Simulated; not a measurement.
**Zr3Si2: one candidate structure**

Where does Zr3Si2 go from the start given, tetradymite type (R-3m, No. 166)?

Program: an electronic-structure code. Level of theory: DFT PBE, scalar-relativistic, plane waves, PAW. These are calculated values, not measurements.

1 further run of the same task is left out (it didn't finish).

**1. Starting point**

Symmetry: R-3m, No. 166, trigonal system. The conventional cell has a = 3.610 Å, b = 3.610 Å, c = 25.102 Å, α = 90.00°, β = 90.00°, γ = 120.00°. Zr (site symmetry -3m) has 6 Si at 2.67 Å as nearest neighbours. Around Zr (site symmetry 3m) lie 3 Si at 2.53 Å. Si (site symmetry 3m) has 6 Zr at 2.53 to 2.67 Å as nearest neighbours.

Structure file:

```
Zr Si
1.0
     1.80503    1.04214    8.36724
    -1.80503    1.04214    8.36724
     0.00000   -2.08427    8.36724
Zr Si
3 2
Direct
  0.00000 0.00000 0.00000
  0.20950 0.20950 0.20950
  0.79050 0.79050 0.79050
  0.40000 0.40000 0.40000
  0.60000 0.60000 0.60000
```

**2. Quick check of gap, pressure and forces**

Input file input.yaml:

```yaml
crystal:
  lattice:
    - [1.8050313414, 1.0421353308, 8.3672358798]
    - [-1.8050313414, 1.0421353308, 8.3672358798]
    - [0.0, -2.0842706617, 8.3672358798]
  atoms:
    - { symbol: Zr, position: [0.0, 0.0, 0.0] }
    - { symbol: Zr, position: [0.2095, 0.2095, 0.2095] }
    - { symbol: Zr, position: [0.7905, 0.7905, 0.7905] }
    - { symbol: Si, position: [0.4, 0.4, 0.4] }
    - { symbol: Si, position: [0.6, 0.6, 0.6] }
basis:
  ecutwfc: 420
kpoints:
  mp_grid: { grid: [6, 6, 6] }
hamiltonian:
  xc: pbe
scf:
  occupations: { method: gaussian, width: 0.1 }
  lower_state_search: "off"
output:
  forces: true
  stress: true
  eigenvalues: true
```

Launch:

```
$ dft run input.yaml --threads 1 --pin off --max-ram 2560MiB --backend cpu --events-out ev --progress --plain --runs-dir out
```

The program printed, shortened:

```text
[...]
SCF converged after 6 iterations
Free energy (F): -13824.795182 eV
[...]
E sigma→0 (E₀):  -13824.783460 eV
Entropy (-TS):   -0.023446 eV (-4.689 meV/atom)
Fermi energy:    12.821317 eV
[...]
--- Forces (eV/Å), atoms counted from 1 ---
  atom   1  Zr     0.00000000     0.00000000    -0.00000000
  atom   2  Zr     0.00000000     0.00000000    -0.01243989
  atom   3  Zr     0.00000000    -0.00000000     0.01243989
  atom   4  Si     0.00000000     0.00000000    -1.08300244
  atom   5  Si    -0.00000000    -0.00000000     1.08300244
[...]
--- Stress (GPa, compression-positive) ---
       12.074612       0.000000       0.000000
        0.000000      12.074612       0.000000
        0.000000       0.000000      11.158572
  P = ⅓ Tr σ = 11.7693 GPa (117.693 kbar)
--- Band table (eV; the first three rows and the last of 32) ---
  k-point 0: bands = ["-35.4782", "-35.1655", "-35.0105", "-13.6638", "-13.5966", "-13.4259", "-13.4259", "-13.2013", "-13.2013", "-12.9894", "-12.9894", "-12.9539", "3.7508", "5.2918", "8.1678", "10.4616", "11.5217", "11.5217", "12.3548", "12.6418", "12.6418", "13.4781", "13.4781", [...]
[...]
```

Wall time 2.3 s (1 thread of Intel Xeon 6975P-C (Granite Rapids), shared host); peak memory 0.43 GiB.

The probe gives pressure 11.8 GPa, largest force 1.08 eV/Å, gap on this mesh none (metal). With stress or forces this large, a rough relaxation on a coarse mesh goes ahead of the careful one.

(Continued in part 2 of 3.)
